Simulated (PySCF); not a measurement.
# C₄H₇BSe: NMR shieldings, spin-spin couplings, relativistic core levels, part 2 of 2

PySCF 2.14.0. Atoms count from 0. Earlier steps stand in the parts before.

## (6) NMR shieldings: PBE0/pcJ-1 Se:dyall-v2z, spin-free

The job: settings as JSON, then the geometry in Å.

```
{"job": {"kind": "hnmr", "xc": "PBE0", "basis": {"default": "pcJ-1", "Se": "dyall-v2z"}, "rel": "sf"}, "charge": 0, "multiplicity": 1}
B      1.783362     0.744231    -0.063011
C      0.714300    -0.061545     0.747024
Se     1.342660    -1.239631    -0.808213
C     -0.492974    -0.581116    -1.199094
C     -0.676990    -0.099767     0.219116
C     -1.820154     0.105417     0.873880
H      2.916009     0.726797     0.364899
H      1.443176     1.554289    -0.894280
H      0.914222    -0.433979     1.758708
H     -0.446351     0.204459    -1.966990
H     -1.173818    -1.386400    -1.503955
H     -1.823831     0.361370     1.936544
H     -2.785052     0.031331     0.366331
```

Level: PBE0/pcJ-1 Se:dyall-v2z GIAO NMR shielding, spin-free X2C, Gaussian nuclei, gas phase.

Log:

```text
spin-free SCF
coarse grid: 50536 points
cycle   1  E = -2610.8816372825  dE =  6.217e-01  |g| = 4.116e-01  |ddm| = 3.155e+00
cycle   2  E = -2610.8638903933  dE =  1.775e-02  |g| = 4.633e-01  |ddm| = 8.248e-01
cycle   3  E = -2610.9168166378  dE = -5.293e-02  |g| = 1.105e-01  |ddm| = 5.508e-01
cycle   4  E = -2610.9191605834  dE = -2.344e-03  |g| = 4.511e-02  |ddm| = 1.412e-01
cycle   5  E = -2610.9195777181  dE = -4.171e-04  |g| = 1.035e-02  |ddm| = 4.076e-02
cycle   6  E = -2610.9196012748  dE = -2.356e-05  |g| = 4.629e-03  |ddm| = 1.303e-02
cycle   7  E = -2610.9196066333  dE = -5.359e-06  |g| = 7.168e-04  |ddm| = 4.606e-03
final grid: 106720 points
cycle   8  E = -2610.9197701701  dE =  6.657e-08  |g| = 1.333e-03  |ddm| = 2.960e-03
cycle   9  E = -2610.9197693035  dE =  8.666e-07  |g| = 2.289e-03  |ddm| = 3.166e-03
cycle  10  E = -2610.9197705222  dE = -1.219e-06  |g| = 1.942e-04  |ddm| = 2.099e-03
cycle  11  E = -2610.9197705279  dE = -5.734e-09  |g| = 1.322e-04  |ddm| = 3.289e-04
cycle  12  E = -2610.9197705318  dE = -3.911e-09  |g| = 2.558e-05  |ddm| = 1.352e-04
converged SCF energy = -2610.9197705318
check of the scalar solution
cycle   1  E = -2610.9197705318  dE = -2.611e+03  |FDS-SDF| = 2.558e-05
cycle   2  E = -2610.9197705318  dE =  6.003e-11  |FDS-SDF| = 2.918e-05
converged, E = -2610.9197705318

Field gradients (au) and densities at the nuclei (bohr^-3)
atom        Vxx        Vyy        Vzz        centre      nuclear mean
  0 B     -0.1340    -0.2128     0.3469         70.832         70.832
  1 C     -0.1573    -0.4197     0.5770        125.961        125.959
  2 Se     1.3063     3.7638    -5.0702      36601.837      36553.587
  3 C     -0.1208    -0.1896     0.3104        125.814        125.812
  4 C     -0.0065    -0.2319     0.2384        125.892        125.890
  5 C     -0.0425    -0.1384     0.1809        125.856        125.853
  6 H     -0.0938    -0.1061     0.1998          0.451          0.451
  7 H     -0.0948    -0.1068     0.2016          0.452          0.452
  8 H     -0.1339    -0.1573     0.2912          0.468          0.468
  9 H     -0.1386    -0.1418     0.2804          0.467          0.467
 10 H     -0.1391    -0.1462     0.2853          0.470          0.470
 11 H     -0.1382    -0.1621     0.3004          0.469          0.469
 12 H     -0.1387    -0.1625     0.3012          0.470          0.470
without picture change
  2 Se                          -5.2333                     58354.110

Core orbital energies (eV)
atom   shell        mean    spread
  2 Se 1s       -12552.004   0.000
  2 Se 2s        -1628.164   0.000
  2 Se 3s         -222.727   0.000
  2 Se 4s          -21.004   0.000
  2 Se 2p        -1430.916   0.082
  2 Se 3p         -160.434   0.280
  2 Se 3d          -57.520   0.293

Shielding tensors (ppm)
atom      isotropic    diamagn.    paramagn.     s11        s22        s33       span
  0 B       106.76      190.23      -83.47      81.46     105.96     132.86      51.40
  1 C        98.46      248.66     -150.21      49.62      95.82     149.93     100.31
  2 Se     2019.27     3013.75     -994.47    1422.58    1518.50    3116.74    1694.16
  3 C       145.53      248.71     -103.18     129.96     137.59     169.05      39.09
  4 C        27.15      254.45     -227.30     -93.68      41.71     133.42     227.09
  5 C        74.76      251.99     -177.23     -29.73     100.11     153.91     183.64
  6 H        28.73       28.89       -0.16      25.37      26.27      34.55       9.17
  7 H        28.25       28.03        0.23      25.32      26.49      32.96       7.64
  8 H        26.13       30.32       -4.19      23.35      24.32      30.72       7.37
  9 H        28.28       28.98       -0.70      23.21      25.90      35.73      12.51
 10 H        28.59       29.92       -1.33      23.77      26.20      35.81      12.04
 11 H        26.26       29.97       -3.71      22.49      25.36      30.94       8.45
 12 H        26.59       29.76       -3.17      22.98      25.21      31.59       8.61
```

Run time: 84 s. Hardware: 1 thread of Arm Neoverse V1, shared host; peak memory 1.4 GiB.

## (7) NMR shieldings: PBE0/pcJ-1 Se:dyall-v2z, non-relativistic

Settings changed since step 6:

```diff
@@ -1,2 +1,2 @@
-{"job": {"kind": "hnmr", "xc": "PBE0", "basis": {"default": "pcJ-1", "Se": "dyall-v2z"}, "rel": "sf"}, "charge": 0, "multiplicity": 1}
+{"job": {"kind": "hnmr", "xc": "PBE0", "basis": {"default": "pcJ-1", "Se": "dyall-v2z"}, "rel": "nr"}, "charge": 0, "multiplicity": 1}
 B      1.783362     0.744231    -0.063011
```

Method: PBE0/pcJ-1 Se:dyall-v2z GIAO NMR shielding, non-relativistic, Gaussian nuclei, gas phase.

Log:

```text
non-relativistic SCF
coarse grid: 50536 points
cycle   1  E = -2582.4235417139  dE = -1.745e+01  |g| = 2.087e+00  |ddm| = 3.216e+00
cycle   2  E = -2582.3771846005  dE =  4.636e-02  |g| = 1.155e+00  |ddm| = 1.016e+00
cycle   3  E = -2582.4290007399  dE = -5.182e-02  |g| = 6.659e-01  |ddm| = 1.115e+00
cycle   4  E = -2582.4907375609  dE = -6.174e-02  |g| = 1.383e-01  |ddm| = 6.552e-01
cycle   5  E = -2582.4963235711  dE = -5.586e-03  |g| = 2.989e-02  |ddm| = 1.716e-01
cycle   6  E = -2582.4964693306  dE = -1.458e-04  |g| = 1.694e-02  |ddm| = 3.919e-02
cycle   7  E = -2582.4965428186  dE = -7.349e-05  |g| = 2.665e-03  |ddm| = 1.533e-02
cycle   8  E = -2582.4965444280  dE = -1.609e-06  |g| = 6.532e-04  |ddm| = 3.407e-03
final grid: 106720 points
cycle   9  E = -2582.4965753506  dE =  1.018e-08  |g| = 9.259e-04  |ddm| = 2.882e-03
cycle  10  E = -2582.4965750520  dE =  2.986e-07  |g| = 1.490e-03  |ddm| = 2.386e-03
cycle  11  E = -2582.4965755635  dE = -5.116e-07  |g| = 1.641e-04  |ddm| = 1.397e-03
cycle  12  E = -2582.4965755696  dE = -6.108e-09  |g| = 4.011e-05  |ddm| = 1.889e-04
converged SCF energy = -2582.4965755696
check of the scalar solution
cycle   1  E = -2582.4965755696  dE = -2.582e+03  |FDS-SDF| = 4.011e-05
cycle   2  E = -2582.4965755692  dE =  3.843e-10  |FDS-SDF| = 5.788e-05
converged, E = -2582.4965755692

Field gradients (au) and densities at the nuclei (bohr^-3)
atom        Vxx        Vyy        Vzz        centre      nuclear mean
  0 B     -0.1333    -0.2129     0.3461         70.612         70.611
  1 C     -0.1577    -0.4190     0.5766        125.387        125.384
  2 Se     1.1473     3.6176    -4.7649      26787.247      26766.872
  3 C     -0.1204    -0.1889     0.3093        125.240        125.238
  4 C     -0.0058    -0.2317     0.2375        125.319        125.316
  5 C     -0.0429    -0.1387     0.1816        125.283        125.281
  6 H     -0.0938    -0.1061     0.1998          0.451          0.451
  7 H     -0.0948    -0.1069     0.2017          0.452          0.452
  8 H     -0.1339    -0.1574     0.2913          0.468          0.468
  9 H     -0.1385    -0.1419     0.2805          0.467          0.467
 10 H     -0.1391    -0.1463     0.2854          0.470          0.470
 11 H     -0.1383    -0.1622     0.3005          0.469          0.469
 12 H     -0.1388    -0.1626     0.3013          0.470          0.470

Core orbital energies (eV)
atom   shell        mean    spread
  2 Se 1s       -12360.581   0.000
  2 Se 2s        -1583.972   0.000
  2 Se 3s         -215.427   0.000
  2 Se 4s          -20.588   0.000
  2 Se 2p        -1420.914   0.082
  2 Se 3p         -158.890   0.280
  2 Se 3d          -58.894   0.287

Shielding tensors (ppm)
atom      isotropic    diamagn.    paramagn.     s11        s22        s33       span
  0 B       107.37      190.14      -82.77      82.27     106.78     133.05      50.78
  1 C        99.25      248.53     -149.28      50.17      97.37     150.20     100.03
  2 Se     2019.35     3001.06     -981.71    1440.08    1531.55    3086.43    1646.35
  3 C       146.82      248.60     -101.77     131.87     138.97     169.63      37.77
  4 C        27.42      254.42     -227.00     -93.61      42.23     133.64     227.25
  5 C        74.64      251.90     -177.25     -29.93      99.97     153.90     183.83
  6 H        28.75       28.88       -0.12      25.36      26.27      34.63       9.27
  7 H        28.27       27.98        0.29      25.30      26.48      33.03       7.73
  8 H        26.14       30.31       -4.17      23.31      24.31      30.80       7.48
  9 H        28.31       28.95       -0.64      23.18      25.93      35.83      12.65
 10 H        28.62       29.92       -1.31      23.72      26.21      35.91      12.19
 11 H        26.27       29.96       -3.69      22.48      25.36      30.96       8.48
 12 H        26.60       29.75       -3.16      22.98      25.20      31.61       8.64
```

It took 74 s on 1 thread of Arm Neoverse V1, shared host; peak memory 1.4 GiB.

## (8) Spin-spin couplings: PBE0/pcJ-1 Se:dyall-v2z, non-relativistic

Settings changed since step 7:

```diff
@@ -1,2 +1,2 @@
-{"job": {"kind": "hnmr", "xc": "PBE0", "basis": {"default": "pcJ-1", "Se": "dyall-v2z"}, "rel": "nr"}, "charge": 0, "multiplicity": 1}
+{"job": {"kind": "hj", "xc": "PBE0", "basis": {"default": "pcJ-1", "Se": "dyall-v2z"}, "rel": "nr", "atoms": [2]}, "charge": 0, "multiplicity": 1}
 B      1.783362     0.744231    -0.063011
```

With the program's defaults for keys left out, this is: PBE0/pcJ-1 Se:dyall-v2z indirect spin-spin coupling, non-relativistic, Gaussian nuclei, gas phase.

Log:

```text
non-relativistic SCF
coarse grid: 50536 points
cycle   1  E = -2582.4235417139  dE = -1.745e+01  |g| = 2.087e+00  |ddm| = 3.216e+00
cycle   2  E = -2582.3771846005  dE =  4.636e-02  |g| = 1.155e+00  |ddm| = 1.016e+00
cycle   3  E = -2582.4290007399  dE = -5.182e-02  |g| = 6.659e-01  |ddm| = 1.115e+00
cycle   4  E = -2582.4907375609  dE = -6.174e-02  |g| = 1.383e-01  |ddm| = 6.552e-01
cycle   5  E = -2582.4963235711  dE = -5.586e-03  |g| = 2.989e-02  |ddm| = 1.716e-01
cycle   6  E = -2582.4964693306  dE = -1.458e-04  |g| = 1.694e-02  |ddm| = 3.919e-02
cycle   7  E = -2582.4965428186  dE = -7.349e-05  |g| = 2.665e-03  |ddm| = 1.533e-02
cycle   8  E = -2582.4965444280  dE = -1.609e-06  |g| = 6.532e-04  |ddm| = 3.407e-03
final grid: 106720 points
cycle   9  E = -2582.4965753506  dE =  1.018e-08  |g| = 9.259e-04  |ddm| = 2.882e-03
cycle  10  E = -2582.4965750520  dE =  2.986e-07  |g| = 1.490e-03  |ddm| = 2.386e-03
cycle  11  E = -2582.4965755635  dE = -5.116e-07  |g| = 1.641e-04  |ddm| = 1.397e-03
cycle  12  E = -2582.4965755696  dE = -6.108e-09  |g| = 4.011e-05  |ddm| = 1.889e-04
converged SCF energy = -2582.4965755696
two-component SCF
cycle   1  E = -2582.4965755696  dE = -2.582e+03  |FDS-SDF| = 4.011e-05
cycle   2  E = -2582.4965755692  dE =  3.979e-10  |FDS-SDF| = 5.788e-05
converged, E = -2582.4965755692

Indirect spin-spin couplings
  i        j     bonds      J/Hz   K/1e19 T2/J   anisotropy/Hz
  2  77Se   0  11B    2      -29.13      -39.44       -19.2
  2  77Se   1  13C    1        5.47        9.45       -42.0
  2  77Se   3  13C    1      -23.52      -40.64        88.0
  2  77Se   4  13C    2       11.48       19.83       -15.3
  2  77Se   5  13C    3       -6.12      -10.58       -20.0
  2  77Se   6   1H    3       25.13       10.92       -17.4
  2  77Se   7   1H    3       -1.30       -0.56       -19.4
  2  77Se   8   1H    2       11.02        4.79       -35.1
  2  77Se   9   1H    2       10.18        4.42       -20.7
  2  77Se  10   1H    2       18.74        8.14       -19.4
  2  77Se  11   1H    4        0.37        0.16        -6.7
  2  77Se  12   1H    4       -0.61       -0.27        -6.1
```

Wall time 2.6 min (1 thread of Arm Neoverse V1, shared host); peak memory 1.2 GiB.

## (9) Shieldings side by side

```tsv
run	Se2	C3	C1	C4	B0	C5	H11	time
step 3, PBE0/pcJ-1 Se:dyall-v2z, spin–orbit	2289.7	156.4	101.9	28.9	108.1	73.6	26.4	5.1 min
step 6, PBE0/pcJ-1 Se:dyall-v2z, spin-free	2019.3	145.5	98.5	27.1	106.8	74.8	26.3	84 s
step 7, PBE0/pcJ-1 Se:dyall-v2z, non-relativistic	2019.4	146.8	99.2	27.4	107.4	74.6	26.3	74 s
```

## (10) What came out

What follows sums up all 2 parts.

| quantity | value |
| --- | --- |
| point group | C1 |
| rotational constants (main isotopes) | 4.90, 1.92, 1.59 GHz |
| energy from spin-orbit coupling (step 3, PBE0/pcJ-1 Se:dyall-v2z, spin–orbit) | -0.0644 Eh |
| shieldings (step 3, PBE0/pcJ-1 Se:dyall-v2z, spin–orbit) | B0 108.1, C1 101.9, Se2 2289.7, C3 156.4, C4 28.9, C5 73.6 ppm |
| surface potential, least and greatest | -0.82 V and 1.17 V |
| energy from spin-orbit coupling (step 4, PBE0/pcJ-1 Se:dyall-v2z, spin–orbit) | -0.0644 Eh |
| largest reduced coupling (step 4, PBE0/pcJ-1 Se:dyall-v2z, spin–orbit) | Se2–C3: J = -29.1 Hz, K = -50·10¹⁹ T²/J |
| Se2 3d5/2 binding energy (step 5, PBE0/pcJ-1 Se:dyall-v2z, spin–orbit) | 61.8 eV, 3d3/2 62.6 eV |
| energy from spin-orbit coupling (step 5, PBE0/pcJ-1 Se:dyall-v2z, spin–orbit) | -0.0644 Eh |
| shieldings (step 6, PBE0/pcJ-1 Se:dyall-v2z, spin-free) | B0 106.8, C1 98.5, Se2 2019.3, C3 145.5, C4 27.1, C5 74.8 ppm |
| shieldings (step 7, PBE0/pcJ-1 Se:dyall-v2z, non-relativistic) | B0 107.4, C1 99.2, Se2 2019.4, C3 146.8, C4 27.4, C5 74.6 ppm |
| largest reduced coupling (step 8, PBE0/pcJ-1 Se:dyall-v2z, non-relativistic) | Se2–C3: J = -23.5 Hz, K = -41·10¹⁹ T²/J |

What this shows: The optimisation took 10 steps and gained 0.128 eV; among the close pairs (by a distance rule), B0–H6 changed most, from 1.156 to 1.211 Å. In step 3, Se2 has the widest tensor, 1671 ppm. At PBE0/dyall-v2z+pcJ-1, counted by nearest atom on the grid, the HOMO lies on C5 31 %; C4 19 %, the LUMO on Se2 44 %; C1 24 %. Se2 moves most between the runs, by 270 ppm; the labels say what changes from run to run.
